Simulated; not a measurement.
**BaHg3: which structure is lowest**

Aim: relax 2 candidate structures of BaHg3 by the same steps and rank them by energy.

Computed with an electronic-structure code (DFT PBE, scalar-relativistic, plane waves, PAW, unless a step's input says otherwise).

**1. The system as given**

The structure is cubic, space group Pm-3n (No. 223). The conventional cell has a = 6.304 Å, b = 6.304 Å, c = 6.304 Å, α = 90.00°, β = 90.00°, γ = 90.00°. Around Ba (site symmetry m-3) lie 12 Hg at 3.52 Å. Hg (site symmetry -4m2) has 2 Hg at 3.15 Å and 4 Ba at 3.52 Å as nearest neighbours.

Coordinates:

```
Ba Hg
1.0
     6.30411    0.00000    0.00000
     0.00000    6.30411    0.00000
     0.00000    0.00000    6.30411
Ba Hg
2 6
Direct
  0.00000 0.00000 0.00000
  0.50000 0.50000 0.50000
  0.00000 0.50000 0.25000
  0.00000 0.50000 0.75000
  0.25000 0.00000 0.50000
  0.75000 0.00000 0.50000
  0.50000 0.75000 0.00000
  0.50000 0.25000 0.00000
```

This is candidate A: A15 type (Pm-3n, No. 223).

**2. A first look at the start (candidate A)**

input.yaml reads:

```yaml
crystal:
  lattice:
    - [6.3041143466, 0.0, 0.0]
    - [0.0, 6.3041143466, 0.0]
    - [0.0, 0.0, 6.3041143466]
  atoms:
    - { symbol: Ba, position: [0.0, 0.0, 0.0] }
    - { symbol: Ba, position: [0.5, 0.5, 0.5] }
    - { symbol: Hg, position: [0.0, 0.5, 0.25] }
    - { symbol: Hg, position: [0.0, 0.5, 0.75] }
    - { symbol: Hg, position: [0.25, 0.0, 0.5] }
    - { symbol: Hg, position: [0.75, 0.0, 0.5] }
    - { symbol: Hg, position: [0.5, 0.75, 0.0] }
    - { symbol: Hg, position: [0.5, 0.25, 0.0] }
basis:
  ecutwfc: 420
kpoints:
  mp_grid: { grid: [4, 4, 4] }
hamiltonian:
  xc: pbe
scf:
  occupations: { method: gaussian, width: 0.1 }
  lower_state_search: "off"
output:
  forces: true
  stress: true
  eigenvalues: true
```

The run is started by

```
$ dft run input.yaml --threads 1 --pin off --max-ram 2560MiB --backend cpu --events-out ev --progress --plain --runs-dir out
```

Output (excerpt; [...] marks lines left out):

```text
Warning: RAYON_NUM_THREADS=1 ignored (pool sized by the plan → 1); use --threads N
[...]
Pseudopotentials: kind: paw
Pseudopotential: Ba, paw, valence charge 10, recommended cutoff 420 eV (normal), Ba.paw
Pseudopotential: Hg, paw, valence charge 20, recommended cutoff 420 eV (normal), Hg.paw
Functional definition: PBE
[...]
Crystal: 8 atoms, lattice volume = 250.537 Å³
Basis set: ecut = 420 eV, 4945 PW (Γ), exchange–correlation on 90×90×90 points (8 copies of the dense FFT grid, shifted against one another)
Bands: 84, of which v1, the nominal top of the filled ones, is band 70 counted from 1 (69 counted from 0)
Symmetry: 48 space group operations
Space group: Pm-3n (ITA 223), of the structure as read, at distance tolerance 6.3e-5 Å
[...]
Entropy (-TS):   -0.029875 eV (-3.734 meV/atom)
Fermi energy:    11.390916 eV
[...]
--- Forces (eV/Å), atoms counted from 1 ---
  atom   1  Ba     0.00000000     0.00000000     0.00000000
  atom   2  Ba    -0.00000000    -0.00000000     0.00000000
  atom   3  Hg     0.00000000     0.00000000     0.00000000
  atom   4  Hg     0.00000000     0.00000000    -0.00000000
  atom   5  Hg    -0.00000000    -0.00000000     0.00000000
  atom   6  Hg     0.00000000     0.00000000     0.00000000
  atom   7  Hg     0.00000000    -0.00000000     0.00000000
  atom   8  Hg    -0.00000000    -0.00000000     0.00000000
[...]
--- Stress (GPa, compression-positive) ---
        0.432886      -0.000000       0.000000
       -0.000000       0.432886       0.000000
        0.000000       0.000000       0.432886
  P = ⅓ Tr σ = 0.4329 GPa (4.329 kbar)
--- Band table (eV; the first three rows and the last of 10) ---
[...]
```

It took 18 s on 1 thread of Arm Neoverse V1, shared host; peak memory 0.54 GiB.

The probe gives pressure 0.4 GPa, largest force 0.00 eV/Å, gap on this mesh none (metal). By this gap the next run takes a mesh of 6×6×6.

**3. Relaxing cell and atoms (candidate A)**

Changes to input.yaml since step 2:

```diff
@@ -17,3 +17,3 @@
 kpoints:
-  mp_grid: { grid: [4, 4, 4] }
+  mp_grid: { grid: [6, 6, 6] }
 hamiltonian:
@@ -22,3 +22,2 @@
   occupations: { method: gaussian, width: 0.1 }
-  lower_state_search: "off"
 output:
@@ -27 +26,6 @@
   eigenvalues: true
+relax:
+  adjacent_minimum: "off"
+  f_tol: 0.01
+  max_steps: 80
+  cell: { stress_tol: 0.05 }
```

The run is started by

```
$ dft run input.yaml --threads 1 --pin off --max-ram 2560MiB --backend cpu --events-out ev --progress --plain --runs-dir out
```

Output:

```text
Warning: RAYON_NUM_THREADS=1 ignored (pool sized by the plan → 1); use --threads N
Engine: dft, aarch64-unknown-linux-gnu
[... 4 set-up lines as earlier in the session ...]
  parameter kappa = 0.804
  parameter beta = 0.06672455060314922
  exchange = pbe_x(kappa = kappa, mu = beta*pi^2/3)
  correlation = pbe_c(beta = beta)
Crystal: 8 atoms, lattice volume = 250.537 Å³
Basis set: ecut = 420 eV, 4945 PW (Γ), exchange–correlation on 90×90×90 points (8 copies of the dense FFT grid, shifted against one another)
Bands: 84, of which v1, the nominal top of the filled ones, is band 70 counted from 1 (69 counted from 0)
[... 2 set-up lines as earlier in the session ...]
k-points: 20 of 216
Non-local potential: Ba, projectors of the file, l = 0: 3, l = 1: 2, l = 2: 2, l = 3: 2
Non-local potential: Hg, projectors of the file, l = 0: 3, l = 1: 2, l = 2: 2, l = 3: 1
PAW form: soft (Blöchl's): semilocal exchange-correlation on the pseudo side does not see the compensation charge
PAW one-centre angular grid: Ba, 194 points (default); XC on 64 Gauss nodes
PAW one-centre angular grid: Hg, 590 points (default); XC on 64 Gauss nodes
Initial density: superposition of atomic densities (neutral atoms: chi_scale 0, normalization atom), corrected by the library's trained network
Initial wavefunctions: pseudopotential atomic-orbital guess
Functional: x = pbe(κ = 0.804, μ = 0.2195149727645171), c = pbe(β = 0.06672455060314922)
SCF iter   1: F=—  HF=-94783.099216 eV  |F-HF|=—  |Δ(HF+E_count)|=         —  Δρ=1.43e-3  dr2=7.83e-3  ethr=1.77e-3  ⟨swp⟩=8.4  Hψ=7373  notcnv=0  defer=11
preconditioner: auto → Kerker (q_TF=auto, 2.476 Å⁻¹)  [metal: Δε(μ)=0.022 eV  Ē_g=9.726 eV  σ=0.100 eV  W_gap=0.12  n_scr=80 (ndim 8)  ℏωp=22.0 eV  f_vac=0.000  D(μ)=5.52/eV (n_scr^D=32)]
SCF iter   2: F=—  HF=-94783.098362 eV  |F-HF|=—  |Δ(HF+E_count)|=   8.54e-4  Δρ=1.08e-3  dr2=6.15e-3  ethr=5.59e-6  ⟨swp⟩=3.5  Hψ=3579  notcnv=0  defer=13
SCF iter   3: F=—  HF=-94783.097545 eV  |F-HF|=—  |Δ(HF+E_count)|=   8.17e-4  Δρ=4.15e-4  dr2=5.86e-4  ethr=4.39e-6  ⟨swp⟩=2.0  Hψ=2898  notcnv=0  defer=13
SCF iter   4: F=—  HF=-94783.097509 eV  |F-HF|=—  |Δ(HF+E_count)|=   3.62e-5  Δρ=2.00e-4  dr2=8.40e-5  ethr=4.19e-7  ⟨swp⟩=2.5  Hψ=2898  notcnv=0  defer=13
SCF iter   5: F=—  HF=-94783.097347 eV  |F-HF|=—  |Δ(HF+E_count)|=   1.62e-4  Δρ=4.03e-5  dr2=8.08e-6  ethr=6.00e-8  ⟨swp⟩=2.1  Hψ=2680  notcnv=0  defer=13
SCF iter   6: F=—  HF=-94783.097347 eV  |F-HF|=—  |Δ(HF+E_count)|=   1.68e-7  Δρ=1.57e-5  dr2=5.47e-7  ethr=5.77e-9  ⟨swp⟩=2.0  Hψ=2713  notcnv=0  defer=13
SCF iter   7: F=-94783.097347 eV  HF=-94783.097347 eV  |F-HF|=9.60e-10  |Δ(HF+E_count)|=   3.18e-7  Δρ=3.16e-6  dr2=4.04e-8  ethr=7.14e-11  ⟨swp⟩=12.1  Hψ=9314  notcnv=0
SCF 1 converged in 7 iterations: F = -94783.097347 eV  dr2 = 4.04e-8
relax step   1: F+E_penalty+E_count = -94783.09734743 eV  Δ(F+E_penalty+E_count) = +0.000e0 eV  max|allowed force component| = 6.975e-18 eV/Å  Δτ_max = 0.0000 Å  P = +0.412 GPa  Ω = 250.537 Å³  (7 SCF iters, dr2 threshold 1.00e-7 eV, accepted)
Crystal: 8 atoms, lattice volume = 253.484 Å³
Initial density: handed on by an earlier stage of this run
Initial wavefunctions: those handed on with the density
iter 1 solved again at ethr=2.24e-6 eV; its pass at ethr=3.10e-3 eV (dr2=3.14e-3 eV) is discarded
SCF iter   1: F=—  HF=-94783.102771 eV  |F-HF|=—  |Δ(HF+E_count)|=         —  Δρ=6.88e-4  dr2=3.25e-3  ethr=2.24e-6  ⟨swp⟩=3.6  Hψ=8896  notcnv=0
preconditioner: auto → Kerker (q_TF=auto, 2.471 Å⁻¹)  [metal: Δε(μ)=0.009 eV  Ē_g=9.737 eV  σ=0.100 eV  W_gap=0.05  n_scr=80 (ndim 8)  ℏωp=21.9 eV  f_vac=0.000  D(μ)=5.86/eV (n_scr^D=32)]
SCF iter   2: F=—  HF=-94783.102078 eV  |F-HF|=—  |Δ(HF+E_count)|=   6.94e-4  Δρ=3.98e-4  dr2=1.38e-3  ethr=2.24e-6  ⟨swp⟩=1.6  Hψ=1927  notcnv=0
SCF iter   3: F=—  HF=-94783.101619 eV  |F-HF|=—  |Δ(HF+E_count)|=   4.58e-4  Δρ=1.52e-4  dr2=1.55e-4  ethr=9.87e-7  ⟨swp⟩=2.0  Hψ=2837  notcnv=0
SCF iter   4: F=—  HF=-94783.101454 eV  |F-HF|=—  |Δ(HF+E_count)|=   1.65e-4  Δρ=5.24e-5  dr2=1.44e-5  ethr=1.11e-7  ⟨swp⟩=2.0  Hψ=2900  notcnv=0
SCF iter   5: F=—  HF=-94783.101451 eV  |F-HF|=—  |Δ(HF+E_count)|=   3.12e-6  Δρ=1.67e-5  dr2=1.10e-6  ethr=1.03e-8  ⟨swp⟩=2.1  Hψ=2859  notcnv=0
SCF iter   6: F=-94783.101451 eV  HF=-94783.101451 eV  |F-HF|=1.60e-9  |Δ(HF+E_count)|=   7.03e-8  Δρ=4.42e-6  dr2=4.96e-8  ethr=3.03e-10  ⟨swp⟩=8.2  Hψ=8076  notcnv=0
SCF 2 converged in 6 iterations: F = -94783.101451 eV  dr2 = 4.96e-8
relax step   2: F+E_penalty+E_count = -94783.10145055 eV  Δ(F+E_penalty+E_count) = -4.103e-3 eV  max|allowed force component| = 6.216e-18 eV/Å  Δτ_max = 0.0000 Å  P = +0.102 GPa  Ω = 253.484 Å³  energy of the carried Pulay correction = -5.859e-4 eV  (6 SCF iters, dr2 threshold 4.24e-7 eV, accepted)
Crystal: 8 atoms, lattice volume = 254.466 Å³
iter 1 solved again at ethr=1.52e-7 eV; its pass at ethr=3.10e-3 eV (dr2=2.13e-4 eV) is discarded
SCF iter   1: F=—  HF=-94783.101843 eV  |F-HF|=—  |Δ(HF+E_count)|=         —  Δρ=2.30e-4  dr2=3.61e-4  ethr=1.52e-7  ⟨swp⟩=3.7  Hψ=7691  notcnv=0
preconditioner: auto → Kerker (q_TF=auto, 2.470 Å⁻¹)  [metal: Δε(μ)=0.009 eV  Ē_g=9.712 eV  σ=0.100 eV  W_gap=0.05  n_scr=80 (ndim 8)  ℏωp=21.8 eV  f_vac=0.000  D(μ)=5.90/eV (n_scr^D=32)]
SCF iter   2: F=—  HF=-94783.101798 eV  |F-HF|=—  |Δ(HF+E_count)|=   4.55e-5  Δρ=1.28e-4  dr2=1.44e-4  ethr=1.52e-7  ⟨swp⟩=2.0  Hψ=2956  notcnv=0
SCF iter   3: F=—  HF=-94783.101770 eV  |F-HF|=—  |Δ(HF+E_count)|=   2.71e-5  Δρ=4.71e-5  dr2=2.14e-5  ethr=1.03e-7  ⟨swp⟩=2.0  Hψ=2379  notcnv=0
SCF iter   4: F=—  HF=-94783.101579 eV  |F-HF|=—  |Δ(HF+E_count)|=   1.92e-4  Δρ=1.53e-5  dr2=1.19e-6  ethr=1.53e-8  ⟨swp⟩=2.0  Hψ=2786  notcnv=0
SCF iter   5: F=—  HF=-94783.101578 eV  |F-HF|=—  |Δ(HF+E_count)|=   2.57e-7  Δρ=6.10e-6  dr2=8.98e-8  ethr=8.49e-10  ⟨swp⟩=2.0  Hψ=2985  notcnv=0
SCF iter   6: F=-94783.101578 eV  HF=-94783.101578 eV  |F-HF|=2.91e-11  |Δ(HF+E_count)|=   3.91e-9  Δρ=1.32e-6  dr2=5.99e-9  ethr=1.85e-11  ⟨swp⟩=7.6  Hψ=8131  notcnv=0
SCF 3 converged in 6 iterations: F = -94783.101578 eV  dr2 = 5.99e-9
relax step   3: F+E_penalty+E_count = -94783.10157827 eV  Δ(F+E_penalty+E_count) = -1.277e-4 eV  max|allowed force component| = 1.308e-17 eV/Å  Δτ_max = 0.0000 Å  P = +0.004 GPa  Ω = 254.466 Å³  energy of the carried Pulay correction = -7.796e-4 eV  (6 SCF iters, dr2 threshold 2.59e-8 eV, accepted)
Initial wavefunctions: pseudopotential atomic-orbital guess (no wavefunctions were taken with the density)
iter 1 solved again at ethr=2.83e-7 eV; its pass at ethr=3.10e-3 eV (dr2=3.96e-4 eV) is discarded
SCF iter   1: F=—  HF=-94783.101336 eV  |F-HF|=—  |Δ(HF+E_count)|=         —  Δρ=1.95e-4  dr2=2.35e-6  ethr=2.83e-7  ⟨swp⟩=4.0  Hψ=12171  notcnv=0
preconditioner: auto → Kerker (q_TF=auto, 2.470 Å⁻¹)  [metal: Δε(μ)=0.010 eV  Ē_g=9.706 eV  σ=0.100 eV  W_gap=0.05  n_scr=80 (ndim 8)  ℏωp=21.8 eV  f_vac=0.000  D(μ)=5.89/eV (n_scr^D=32)]
SCF iter   2: F=—  HF=-94783.102002 eV  |F-HF|=—  |Δ(HF+E_count)|=   6.67e-4  Δρ=9.86e-5  dr2=5.97e-7  ethr=1.68e-9  ⟨swp⟩=2.1  Hψ=3099  notcnv=0
SCF iter   3: F=—  HF=-94783.102281 eV  |F-HF|=—  |Δ(HF+E_count)|=   2.78e-4  Δρ=1.84e-6  dr2=9.48e-10  ethr=4.26e-10  ⟨swp⟩=2.0  Hψ=2666  notcnv=0
SCF iter   4: F=—  HF=-94783.102281 eV  |F-HF|=—  |Δ(HF+E_count)|=   7.04e-8  Δρ=3.17e-7  dr2=1.99e-10  ethr=1.00e-12  ⟨swp⟩=10.0  Hψ=9324  notcnv=0
SCF iter   5: F=-94783.102281 eV  HF=-94783.102281 eV  |F-HF|=0.00e0  |Δ(HF+E_count)|=  7.71e-10  Δρ=7.71e-8  dr2=9.24e-12  ethr=1.00e-12  ⟨swp⟩=4.0  Hψ=5813  notcnv=0
SCF 4 converged in 5 iterations: F = -94783.102281 eV  dr2 = 9.24e-12
relax step   4: F+E_penalty+E_count = -94783.10228090 eV  Δ(F+E_penalty+E_count) = -7.026e-4 eV  max|allowed force component| = 1.446e-17 eV/Å  Δτ_max = 0.0000 Å  P = +0.002 GPa  Ω = 254.466 Å³  stress off target by 1.84e-3 GPa  SCF on the basis re-selected at this cell (its energy is not comparable with the rows above)  (5 SCF iters)
basis re-selected at this cell: Δ(F+E_penalty+E_count) = -7.026e-4 eV, ΔP = -0.002 GPa vs the last step (what re-selecting the basis moved, of the pressure what is left beyond the Pulay correction that the steps carried, after the strain that the cell walked since its last selection, with what the two solves' SCF thresholds leave and, on support functions, any second-order correction that the steps lacked; it is no measure of the basis error at this ecutwfc). This SCF's stress stands 1.84e-3 GPa from its target on what of the cell is left free (relax.cell.stress_tol is 5.00e-2 GPa) and its largest allowed force component is 1.45e-17 eV/Å (relax.f_tol is 1.00e-2 eV/Å): within both
SCF converged after 5 iterations
Free energy (F): -94783.102281 eV
Harris-Foulkes:  -94783.102281 eV  (|F-HF|=0.00e0)
Internal energy: -94783.072837 eV  (E = F + TS)
E sigma→0 (E₀):  -94783.087559 eV
Entropy (-TS):   -0.029444 eV (-3.681 meV/atom)
Fermi energy:    11.142845 eV
--- Per-component energies (eV) ---
  E_band       = -2847.007992
  E_kinetic    = 3964.808580
  E_local      = -19154.645503  (includes V_loc(G=0)·N_el)
  E_nonlocal   = 544.211501
  E_hartree    = 8188.145989
  E_xc         = -1661.043207
  E_vxc        = -1847.629009  (∫ρ·V_xc dr)
  E_paw        = -70120.950653  (= ΣΔE_a)
  E_vpaw       = -2730.051174  (= ΣTr[D̂ρ^β])
  E_aug_tail   = 0.005576  (compensation charges beyond the density's cutoff)
  E_ewald      = -16543.605120
  E_smearing   = -0.029444  (= −TS)
  E_closure    = -0.000000  (closes the sum)
  Σ components = -94783.102281   (vs F -94783.102281, Δ=0.00e0)
--- Forces (eV/Å), atoms counted from 1 ---
  atom   1  Ba     0.00000000    -0.00000000    -0.00000000
  atom   2  Ba     0.00000000     0.00000000     0.00000000
  atom   3  Hg     0.00000000     0.00000000    -0.00000000
  atom   4  Hg    -0.00000000     0.00000000     0.00000000
  atom   5  Hg    -0.00000000     0.00000000    -0.00000000
  atom   6  Hg     0.00000000    -0.00000000     0.00000000
  atom   7  Hg    -0.00000000     0.00000000     0.00000000
  atom   8  Hg     0.00000000    -0.00000000    -0.00000000
  max |Σ_I F_I| component: 6.07e-18 eV/Å
--- Stress (GPa, compression-positive) ---
        0.001841      -0.000000      -0.000000
       -0.000000       0.001841      -0.000000
       -0.000000      -0.000000       0.001841
  P = ⅓ Tr σ = 0.0018 GPa (0.018 kbar)
--- Band table (eV; the first three rows and the last of 20) ---
  k-point 0: bands = ["-103.8870", "-103.8870", "-103.8870", "-103.8865", "-103.8865", "-103.8865", "-52.3283", "-52.3283", "-52.3283", "-52.3269", "-52.3269", "-52.3269", "-52.3261", "-52.3261", "-52.3261", "-52.3257", "-52.3257", "-52.3257", "-52.3228", "-52.3228", "-52.3223", "-52.2996", "-52.2996", "-52.2996", "-17.1670", "-17.1626", "-2.4820", "-2.4820", "-2.4820", "-2.4385", "-2.4385", "-2.4385", "3.4211", "3.4596", "3.4596", "3.8162", "3.8162", "3.8162", "3.9986", "4.1171", "4.1171", "4.1171", "4.1255", "4.1255", "4.1346", "4.1627", "4.1627", "4.1627", "4.1754", "4.3441", "4.3441", "4.3441", "4.4876", "4.4876", "4.5927", "4.5927", "4.5927", "4.5932", "4.5932", "4.5932", "4.7565", "4.7565", "4.7565", "6.6727", "6.6727", "9.0598", "9.0598", "9.0598", "10.9125", "10.9125", "11.7708", "11.7708", "11.7708", "11.8923", "11.8923", "11.8923", "12.0025", "13.4603", "13.4603", "13.4603", "15.7199", "15.7199", "15.7199", "16.2969"]
  k-point 1: bands = ["-103.8870", "-103.8870", "-103.8869", "-103.8865", "-103.8865", "-103.8865", "-52.3282", "-52.3282", "-52.3282", "-52.3270", "-52.3269", "-52.3269", "-52.3261", "-52.3261", "-52.3261", "-52.3258", "-52.3258", "-52.3258", "-52.3228", "-52.3225", "-52.3210", "-52.3012", "-52.2996", "-52.2996", "-17.1666", "-17.1628", "-2.4856", "-2.4779", "-2.4779", "-2.4487", "-2.4401", "-2.4401", "3.4469", "3.4605", "3.5524", "3.7915", "3.8369", "3.8369", "4.0133", "4.0561", "4.0981", "4.0981", "4.1292", "4.1440", "4.1594", "4.1741", "4.1745", "4.1745", "4.2957", "4.3391", "4.3438", "4.3438", "4.4671", "4.4750", "4.5463", "4.5463", "4.5941", "4.5941", "4.6005", "4.6037", "4.6908", "4.7717", "4.7717", "6.5212", "6.7553", "8.6725", "9.0542", "9.0542", "10.4550", "11.0480", "11.1154", "11.1154", "11.8659", "12.4485", "12.7530", "12.7530", "12.7592", "13.3193", "13.6599", "13.6599", "14.4128", "15.7069", "15.7069", "16.3373"]
  k-point 2: bands = ["-103.8870", "-103.8870", "-103.8868", "-103.8866", "-103.8865", "-103.8865", "-52.3281", "-52.3281", "-52.3280", "-52.3273", "-52.3269", "-52.3269", "-52.3262", "-52.3262", "-52.3260", "-52.3258", "-52.3258", "-52.3258", "-52.3227", "-52.3225", "-52.3169", "-52.3054", "-52.2996", "-52.2996", "-17.1656", "-17.1635", "-2.4911", "-2.4707", "-2.4683", "-2.4683", "-2.4450", "-2.4450", "3.4652", "3.4684", "3.7789", "3.8251", "3.8804", "3.8804", "3.9415", "4.0529", "4.0646", "4.0646", "4.1373", "4.1425", "4.1526", "4.2130", "4.2130", "4.2355", "4.3136", "4.3442", "4.3442", "4.4371", "4.4378", "4.4378", "4.4495", "4.4972", "4.5976", "4.5976", "4.6133", "4.6174", "4.6851", "4.7941", "4.7941", "5.9971", "7.0109", "8.0515", "9.0488", "9.0488", "10.3266", "10.6535", "10.6535", "11.2804", "12.1346", "12.9601", "12.9631", "13.0595", "13.7640", "13.7640", "14.1012", "14.2180", "14.2180", "15.5459", "15.5459", "16.2352"]
  k-point 19: bands = ["-103.8867", "-103.8867", "-103.8867", "-103.8867", "-103.8867", "-103.8867", "-52.3275", "-52.3275", "-52.3268", "-52.3268", "-52.3268", "-52.3268", "-52.3268", "-52.3268", "-52.3264", "-52.3264", "-52.3264", "-52.3264", "-52.3111", "-52.3111", "-52.3111", "-52.3111", "-52.3111", "-52.3111", "-17.1638", "-17.1638", "-2.4748", "-2.4748", "-2.4748", "-2.4748", "-2.4748", "-2.4748", "4.0672", "4.0672", "4.0672", "4.0672", "4.0672", "4.0672", "4.0946", "4.0946", "4.0946", "4.0946", "4.0946", "4.0946", "4.1549", "4.1549", "4.1549", "4.1549", "4.2789", "4.2789", "4.3037", "4.3037", "4.3037", "4.3037", "4.3037", "4.3037", "4.4024", "4.4024", "4.4024", "4.4024", "4.4024", "4.4024", "6.8610", "6.8610", "6.8610", "6.8610", "6.8610", "6.8610", "10.3425", "10.3425", "13.1661", "13.1661", "13.1661", "13.1661", "14.1849", "14.1849", "14.1849", "14.1849", "14.1849", "14.1849", "14.7317", "14.7317", "14.7317", "14.7317"]
--- Relaxed structure (3 steps of the walk, 3 accepted, 1 SCFs on fresh bases) ---
  F+E_penalty+E_count = -94783.10228090 eV   max|allowed force component| = 1.446e-17 eV/Å   (the final SCF, on the basis selected at the relaxed cell)
  cell:  # Å, volume = 254.4657 Å³
    - [6.336893274457344, -6.82100188637146e-34, -1.9259299443872356e-34]
    - [-4.0123540508067415e-35, 6.336893274457344, 0.0]
    - [-2.5679065925163143e-34, 0.0, 6.336893274457344]
  atoms:
    - { symbol: Ba, position: [2.2912773767650034e-35, 8.005548126283971e-37, 3.97791211243924e-37] }
    - { symbol: Ba, position: [0.5, 0.5, 0.5] }
    - { symbol: Hg, position: [7.637591255883342e-36, 0.5, 0.25] }
    - { symbol: Hg, position: [5.0917275039222315e-36, 0.5, 0.7500000000000001] }
    - { symbol: Hg, position: [0.25, 8.005548126283935e-37, 0.5] }
    - { symbol: Hg, position: [0.7500000000000001, -4.247912897071055e-35, 0.5] }
    - { symbol: Hg, position: [0.5, 0.7500000000000001, -1.5116066027269096e-36] }
    - { symbol: Hg, position: [0.5, 0.25, -2.7845384787074688e-36] }
```

Wall time 2.5 min (1 thread of Arm Neoverse V1, shared host); peak memory 0.66 GiB.

Relaxation path:

| step | energy from step 1 (eV/cell) | largest force component (eV/Å) | pressure (GPa) | volume (Å³) |
| --- | --- | --- | --- | --- |
| 1 | 0.0000 | 0.0000 | 0.41 | 250.54 |
| 2 | -0.0041 | 0.0000 | 0.10 | 253.48 |
| 3 | -0.0042 | 0.0000 | 0.00 | 254.47 |
| 4 | -0.0049 | 0.0000 | 0.00 | 254.47 |

Step 1 is the start. Step 4 repeats the geometry before it on a plane-wave basis chosen anew for that cell, so its energy need not be comparable with the rows above.

|  | before | after | change |
| --- | --- | --- | --- |
| a (Å) | 6.304 | 6.337 | +0.5 % |
| b (Å) | 6.304 | 6.337 | +0.5 % |
| c (Å) | 6.304 | 6.337 | +0.5 % |
| volume (Å³/atom) | 31.32 | 31.81 | +1.6 % |
| shortest distance (Å) | 3.152 | 3.168 | +0.5 % |
| space group (0.01 Å) | Pm-3n | Pm-3n | same |

The run keeps the 48 symmetry operations of the start, so it could not have lowered the symmetry.

**4. Candidate B: TiAl3 (D0_22) type (I4/mmm, No. 139)**

It takes space group I4/mmm (No. 139, tetragonal). Conventional cell: a = 4.797 Å, b = 4.797 Å, c = 10.716 Å, α = 90.00°, β = 90.00°, γ = 90.00°. Ba (site symmetry 4/mmm) has 12 Hg at 3.39 to 3.60 Å as nearest neighbours. Around Hg (site symmetry 4/mmm) lie 4 Ba at 3.39 Å and 8 Hg at 3.60 Å. Around Hg (site symmetry -4m2) lie 8 Hg at 3.39 to 3.60 Å and 4 Ba at 3.60 Å.

```
CELL_PARAMETERS angstrom
-2.39866 2.39866 5.35804
2.39866 -2.39866 5.35804
2.39866 2.39866 -5.35804
ATOMIC_POSITIONS crystal
Ba 0.00000 0.00000 0.00000
Hg 0.50000 0.50000 0.00000
Hg 0.25000 0.75000 0.50000
Hg 0.75000 0.25000 0.50000
```

[end of part 1 of 3]
